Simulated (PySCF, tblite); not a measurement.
**C5H13B: geometry, infrared bands and NMR shifts**

Wanted: the infrared bands and NMR shifts of C5H13B (`CB(C)C(C)C`), by calculation.

Programs: tblite 0.8.0 and PySCF 2.14.0, with density-fitted response routines of our own. Each step states its level of theory. These are calculated values for one molecule in the gas phase, unless marked as measured. Atoms are numbered from 0 throughout.

## Step 1: The molecule as given

19 atoms, charge 0, multiplicity 1; geometry from: force field or distance geometry start.

Bonds of the start (Å): C0–B1 1.59, B1–C2 1.60, B1–C3 1.60, C3–C4 1.51, C3–C5 1.51, C0–H6 1.11, C0–H7 1.12, C0–H8 1.11, C2–H9 1.13, C2–H10 1.08, C2–H11 1.11, C3–H12 1.09, C4–H13 1.11, C4–H14 1.11, C4–H15 1.12, C5–H16 1.11, C5–H17 1.11, C5–H18 1.12.

## Step 2: Geometry optimisation with GFN2-xTB

Job settings and geometry (Å):

```
{"job": {"kind": "relax", "xc": "GFN2-xTB", "basis": "xTB"}, "charge": 0, "multiplicity": 1}
C     -1.420800     1.317200    -0.049900
B     -0.753900    -0.103500     0.173700
C     -1.733400    -1.337500    -0.099000
C      0.769800    -0.173100    -0.302500
C      1.606500    -1.135400     0.502800
C      1.348000     1.206500    -0.062800
H     -2.401100     1.221300    -0.571200
H     -0.764700     1.964000    -0.686000
H     -1.530100     1.870500     0.907900
H     -2.721100    -1.176000     0.427900
H     -1.291800    -2.273300     0.209400
H     -1.982500    -1.393700    -1.181200
H      0.769100    -0.445500    -1.353600
H      1.477600    -2.188900     0.191800
H      1.479000    -0.969000     1.595300
H      2.672800    -0.888100     0.273800
H      1.331100     1.766700    -1.018300
H      0.736700     1.693400     0.731000
H      2.399100     1.053600     0.303500
```

On the command line:

```bash
$ OMP_NUM_THREADS=1 python probes_run.py task.json out
```

One launch serves the whole session: the jobs run in the order shown.

Standard output:

```text
step      E/eV     max force
  0    -503.77730    2.658
  1    -504.06496    1.972
  2    -504.25269    0.835
  3    -504.31637    0.623
  4    -504.37959    0.566
  5    -504.41480    0.582
  6    -504.47295    0.633
  7    -504.51674    0.506
  8    -504.54798    0.335
  9    -504.56706    0.333
 10    -504.58399    0.355
 11    -504.60082    0.429
 12    -504.61639    0.427
 13    -504.63032    0.270
 14    -504.64357    0.352
 15    -504.65581    0.376
 16    -504.66593    0.273
 17    -504.67444    0.186
 18    -504.68251    0.223
 19    -504.69032    0.190
 20    -504.69753    0.202
 21    -504.70405    0.204
 22    -504.71042    0.202
 23    -504.71740    0.207
 24    -504.72427    0.233
 25    -504.72931    0.165
 26    -504.73258    0.127
 27    -504.73508    0.109
 28    -504.73736    0.119
 29    -504.73945    0.108
 30    -504.74099    0.097
 31    -504.74195    0.077
 32    -504.74258    0.074
 33    -504.74318    0.063
 34    -504.74391    0.076
 35    -504.74477    0.092
 36    -504.74571    0.105
 37    -504.74677    0.120
 38    -504.74811    0.132
 39    -504.74976    0.131
 40    -504.75144    0.108
 41    -504.75280    0.083
 42    -504.75375    0.081
 43    -504.75451    0.084
 44    -504.75523    0.069
 45    -504.75582    0.057
 46    -504.75626    0.058
 47    -504.75665    0.065
 48    -504.75704    0.051
 49    -504.75747    0.034
 50    -504.75768    0.035
 51    -504.75804    0.050
 52    -504.75841    0.051
 53    -504.75890    0.056
 54    -504.75936    0.045
 55    -504.75971    0.042
 56    -504.75994    0.040
 57    -504.76009    0.026
 58    -504.76020    0.019
 59    -504.76028    0.017
 60    -504.76034    0.014
 61    -504.76039    0.014
 62    -504.76043    0.014
 63    -504.76047    0.014
 64    -504.76052    0.016
 65    -504.76058    0.020
 66    -504.76064    0.020
 67    -504.76072    0.024
 68    -504.76082    0.023
 69    -504.76093    0.021
 70    -504.76102    0.021
 71    -504.76107    0.020
 72    -504.76111    0.017
 73    -504.76117    0.019
 74    -504.76125    0.023
 75    -504.76134    0.024
 76    -504.76142    0.027
 77    -504.76152    0.027
 78    -504.76167    0.034
 79    -504.76189    0.041
 80    -504.76211    0.032
 81    -504.76230    0.030
 82    -504.76254    0.037
 83    -504.76289    0.054
 84    -504.76336    0.075
 85    -504.76287    0.187
 86    -504.76399    0.036
 87    -504.76415    0.033
 88    -504.76439    0.045
 89    -504.76449    0.038
 90    -504.76485    0.030
 91    -504.76501    0.026
 92    -504.76513    0.020
 93    -504.76517    0.041
 94    -504.76526    0.021
 95    -504.76530    0.017
 96    -504.76535    0.013
 97    -504.76539    0.012
 98    -504.76544    0.012
 99    -504.76549    0.017
100    -504.76554    0.017
101    -504.76560    0.019
102    -504.76566    0.018
103    -504.76571    0.019
104    -504.76574    0.016
105    -504.76577    0.016
106    -504.76579    0.014
107    -504.76581    0.012
108    -504.76586    0.016
109    -504.76593    0.022
110    -504.76602    0.024
111    -504.76611    0.023
112    -504.76620    0.021
113    -504.76630    0.022
114    -504.76644    0.032
115    -504.76659    0.029
116    -504.76670    0.025
117    -504.76676    0.024
118    -504.76682    0.021
119    -504.76691    0.028
120    -504.76705    0.034
121    -504.76721    0.037
122    -504.76736    0.030
123    -504.76753    0.033
124    -504.76782    0.042
125    -504.76843    0.062
126    -504.76946    0.107
127    -504.76613    0.307
128    -504.77111    0.069
129    -504.77172    0.080
130    -504.77286    0.086
131    -504.77136    0.218
132    -504.77406    0.059
133    -504.77442    0.057
134    -504.77481    0.063
135    -504.77520    0.039
136    -504.77543    0.032
137    -504.77584    0.050
138    -504.77617    0.041
139    -504.77662    0.048
140    -504.77700    0.054
141    -504.77740    0.061
142    -504.77746    0.095
143    -504.77809    0.050
144    -504.77848    0.042
145    -504.77961    0.054
146    -504.78029    0.085
147    -504.78115    0.066
148    -504.78203    0.063
149    -504.78283    0.046
150    -504.78277    0.154
151    -504.78378    0.049
152    -504.78417    0.041
153    -504.78487    0.043
154    -504.78476    0.090
155    -504.78537    0.027
156    -504.78559    0.031
157    -504.78585    0.039
158    -504.78592    0.025
159    -504.78601    0.018
160    -504.78608    0.016
161    -504.78613    0.016
162    -504.78619    0.021
163    -504.78625    0.021
164    -504.78632    0.031
165    -504.78642    0.027
166    -504.78655    0.023
167    -504.78668    0.027
168    -504.78683    0.029
169    -504.78701    0.029
170    -504.78722    0.031
171    -504.78747    0.027
172    -504.78769    0.028
173    -504.78785    0.031
174    -504.78782    0.070
175    -504.78810    0.025
176    -504.78820    0.022
177    -504.78842    0.024
178    -504.78848    0.020
179    -504.78859    0.015
180    -504.78863    0.013
181    -504.78866    0.012
182    -504.78868    0.009
```

Hardware: 1 thread of Arm Neoverse V2, shared host.

Step by step: (not every step is listed)

```tsv
step	energy from step 0 (eV)	largest force (eV/Å)
0	0.0000	2.6576
1	-0.2877	1.9717
2	-0.4754	0.8351
3	-0.5391	0.6226
4	-0.6023	0.5664
5	-0.6375	0.5822
6	-0.6957	0.6332
7	-0.7394	0.5062
8	-0.7707	0.3346
24	-0.9470	0.2332
40	-0.9741	0.1078
56	-0.9826	0.0404
72	-0.9838	0.0170
88	-0.9871	0.0448
104	-0.9884	0.0164
120	-0.9897	0.0343
136	-0.9981	0.0322
152	-1.0069	0.0410
168	-1.0095	0.0291
177	-1.0111	0.0239
178	-1.0112	0.0201
179	-1.0113	0.0151
180	-1.0113	0.0131
181	-1.0114	0.0115
182	-1.0114	0.0086
```

Distances of close pairs at the start and the end, largest changes first:

```tsv
bond	before (Å)	after (Å)	change (Å)
C2–H9	1.131	1.091	-0.040
C5–H18	1.124	1.089	-0.034
C4–H15	1.118	1.089	-0.030
C3–C4	1.508	1.538	+0.029
C0–H7	1.120	1.090	-0.029
C0–H6	1.114	1.088	-0.027
C5–H17	1.114	1.088	-0.026
C4–H14	1.112	1.088	-0.024
```

The next job starts from the end point, and lists it.

## Step 3: Harmonic vibrations with GFN2-xTB

Job settings and geometry (Å):

```
{"job": {"kind": "ir", "xc": "GFN2-xTB", "basis": "xTB"}, "charge": 0, "multiplicity": 1}
C     -1.539151     1.322208    -0.101345
B     -0.771094    -0.046789    -0.240478
C     -1.596772    -1.385608    -0.361515
C      0.822146    -0.104184    -0.272352
C      1.374365    -1.101080     0.759909
C      1.534186     1.240765    -0.097623
H     -2.608211     1.210482     0.064656
H     -1.417000     1.901966    -1.016573
H     -1.137399     1.943870     0.696315
H     -1.873720    -1.714499     0.641050
H     -1.054794    -2.208064    -0.822177
H     -2.532152    -1.252654    -0.901431
H      1.105182    -0.491928    -1.261645
H      0.949606    -2.090571     0.614980
H      1.133379    -0.769940     1.768092
H      2.457365    -1.177061     0.677512
H      1.200318     1.955519    -0.845665
H      1.331373     1.654352     0.888080
H      2.612569     1.122468    -0.197251
```

Standard output:

```text
mode    cm-1     km/mol
  1      17.3      0.23
  2      85.2      1.44
  3     108.8      2.37
  4     189.0      0.30
  5     207.5      0.01
  6     233.8      0.06
  7     266.8      0.05
  8     291.8      0.14
  9     370.5      0.08
 10     383.6      0.25
 11     458.5      5.33
 12     642.6      0.84
 13     702.0      0.89
 14     845.1      6.69
 15     860.5    132.40
 16     869.7      0.13
 17     940.5      9.34
 18     945.5      0.26
 19     990.1      3.29
 20    1020.9     38.95
 21    1108.2    123.32
 22    1126.3     55.05
 23    1162.0     97.62
 24    1198.6     41.50
 25    1268.3     20.01
 26    1309.0      5.18
 27    1382.2     43.82
 28    1388.2     12.72
 29    1405.2      0.88
 30    1420.1      0.22
 31    1484.4      2.94
 32    1487.5      0.80
 33    1491.2      1.59
 34    1499.5      1.07
 35    1504.5      0.28
 36    1511.1      1.10
 37    1516.1      3.39
 38    1518.1      1.96
 39    2882.5     47.24
 40    2993.8     11.57
 41    2999.5     35.43
 42    3006.8     19.88
 43    3012.6     89.46
 44    3023.5      3.97
 45    3024.4      4.74
 46    3027.0     22.56
 47    3030.5    102.30
 48    3034.4     29.21
 49    3035.1     63.17
 50    3038.9     43.32
 51    3045.9     42.54
```

The strongest bands and the atoms that carry them (share of the mass-weighted mode):

```tsv
cm⁻¹	km/mol	atoms
860	132.4	B1 26 %, H9 14 %, H8 13 %, H7 10 %
1108	123.3	B1 37 %, C3 14 %
1126	55.0	C3 25 %, B1 19 %, H16 11 %
1162	97.6	B1 47 %, C3 13 %
2882	47.2	H12 93 %
3013	89.5	H15 74 %
3030	102.3	H17 43 %, H14 29 %
3035	63.2	H6 53 %, H10 31 %
```

## Step 4: NMR shieldings: PBE0/pcSseg-1

The job, as its differences from that of step 3:

```diff
@@ -1,2 +1,2 @@
-{"job": {"kind": "ir", "xc": "GFN2-xTB", "basis": "xTB"}, "charge": 0, "multiplicity": 1}
+{"job": {"kind": "nmr", "xc": "PBE0", "basis": "pcSseg-1"}, "charge": 0, "multiplicity": 1}
 C     -1.539151     1.322208    -0.101345
```

With the program's defaults for keys left out, this is: GIAO PBE0/pcSseg-1 NMR shielding, non-relativistic, gas phase.

Standard output:

```text
coarse grid: 14576 points
cycle   1  E = -222.7924338705  dE =  2.702e-01  |g| = 5.383e-01  |ddm| = 3.540e+00
cycle   2  E = -222.7783695850  dE =  1.406e-02  |g| = 5.915e-01  |ddm| = 1.010e+00
cycle   3  E = -222.8713491930  dE = -9.298e-02  |g| = 2.930e-02  |ddm| = 5.567e-01
cycle   4  E = -222.8714812187  dE = -1.320e-04  |g| = 1.787e-02  |ddm| = 4.262e-02
cycle   5  E = -222.8715583298  dE = -7.711e-05  |g| = 3.177e-03  |ddm| = 1.746e-02
cycle   6  E = -222.8715607355  dE = -2.406e-06  |g| = 5.087e-04  |ddm| = 3.074e-03
final grid: 137088 points
cycle   7  E = -222.9054075265  dE = -4.862e-05  |g| = 9.544e-03  |ddm| = 3.316e-02
cycle   8  E = -222.9054016172  dE =  5.909e-06  |g| = 1.071e-02  |ddm| = 1.710e-02
cycle   9  E = -222.9054312492  dE = -2.963e-05  |g| = 4.260e-04  |ddm| = 9.211e-03
cycle  10  E = -222.9054312852  dE = -3.597e-08  |g| = 1.832e-04  |ddm| = 5.375e-04
cycle  11  E = -222.9054312934  dE = -8.196e-09  |g| = 2.869e-05  |ddm| = 1.698e-04
cycle  12  E = -222.9054312936  dE = -1.976e-10  |g| = 5.202e-06  |ddm| = 3.378e-05
converged SCF energy = -222.9054312936

GIAO shielding tensors (ppm)
atom      isotropic    diamagn.    paramagn.     s11        s22        s33       span
  0 C      173.599     253.620     -80.021    155.853    179.571    185.373     29.520
  1 B        8.980     188.002    -179.023    -45.897    -43.769    116.605    162.502
  2 C      171.139     253.563     -82.424    152.752    172.588    188.077     35.324
  3 C      155.152     250.023     -94.870    133.705    161.018    170.734     37.028
  4 C      167.730     248.624     -80.893    149.211    167.158    186.822     37.611
  5 C      165.202     247.970     -82.768    152.550    160.102    182.955     30.405
  6 H       30.721      31.056      -0.335     26.805     29.665     35.694      8.889
  7 H       31.044      31.038       0.006     26.391     30.220     36.521     10.130
  8 H       30.730      32.156      -1.426     26.078     31.071     35.042      8.964
  9 H       31.088      30.906       0.183     27.402     29.745     36.118      8.716
 10 H       30.656      32.218      -1.562     26.368     30.773     34.827      8.459
 11 H       30.645      30.685      -0.040     26.606     29.567     35.761      9.155
 12 H       30.543      33.203      -2.660     25.648     30.320     35.661     10.013
 13 H       30.232      31.827      -1.595     25.019     29.535     36.142     11.123
 14 H       31.215      31.770      -0.555     27.868     29.059     36.718      8.850
 15 H       30.616      30.630      -0.014     26.473     28.574     36.801     10.328
 16 H       30.329      31.562      -1.233     25.784     28.897     36.307     10.522
 17 H       30.808      31.825      -1.017     27.648     29.129     35.648      8.000
 18 H       30.706      30.467       0.239     26.228     28.960     36.930     10.703
```

It took 26 s on 1 thread of Arm Neoverse V2, shared host; peak memory 0.75 GiB.

The references, computed at this level on geometries of the same kind, shield at (ppm): ¹H TMS 31.72, ¹³C TMS 186.9, ¹¹B BF3·OEt2 100.1. Their shielding less the atom's gives the shift. The references are single molecules in the gas phase. Atoms listed in one row are averaged.

```tsv
atoms	environment	σ (ppm)	δ (ppm)	δ scaled to CDCl3
C3	sp3 CH bonded to B	155.2	31.8	29.1
C4, C5	methyl carbon	166.5	20.5	18.1
C0, C2	methyl carbon bonded to B	172.4	14.6	12.3
H12	hydrogen on an sp3 CH bonded to B	30.54	1.17	1.21
H13, H14, H15, H16, H17, H18	hydrogen on a methyl carbon	30.65	1.07	1.11
H6, H7, H8, H9, H10, H11	hydrogen on a methyl carbon bonded to B	30.81	0.90	0.96
B1	boron bonded to 3 C	9.0	91.1	–
```

The scaled column applies a straight-line fit of computed shieldings to shifts measured in CDCl3 (root-mean-square error 0.16 ppm for H, 1.9 ppm for C).

Charges from the same density, by scheme (e):

```tsv
atoms	Mulliken	IAO	Hirshfeld	ESP fit
C0, C2	-0.52	-0.58	-0.20	-0.69
B1	0.50	0.35	0.22	0.54
C3	-0.55	-0.24	-0.09	0.35
C4, C5	-0.23	-0.41	-0.12	-0.52
```

Mayer bond orders: C0–B1 1.06, B1–C2 1.06, B1–C3 0.92, C3–C4 1.04, C3–C5 1.06.

## Step 5: Outcome

| quantity | value |
| --- | --- |
| strongest single infrared mode (GFN2-xTB) | 860 cm⁻¹, 132 km/mol |
| zero-point energy (GFN2-xTB) | 106.3 kcal/mol |
| ¹³C shifts against TMS (PBE0/pcSseg-1, means over atoms taken as alike) | 31.8, 20.5, 14.6 ppm |
| ¹H shifts against TMS (PBE0/pcSseg-1, means over atoms taken as alike) | 1.17, 1.07, 0.90 ppm |
| ¹¹B shifts against BF3·OEt2 (PBE0/pcSseg-1) | 91.1 ppm |

In words: Relaxing lowered the energy by 1.011 eV in 182 steps; the close pair that moved most is C2–H9, from 1.131 to 1.091 Å. All 51 modes are real, so the xTB geometry is a minimum. The strongest single mode, at 860 cm⁻¹, is spread over several atoms, B1, H9, H8, H7 among them. Unscaled tight-binding wavenumbers are off by several per cent, some by more. Its intensities can rank the bands wrongly. At PBE0/pcSseg-1: The largest span, 163 ppm, is at B1, where the paramagnetic term is -179 ppm.
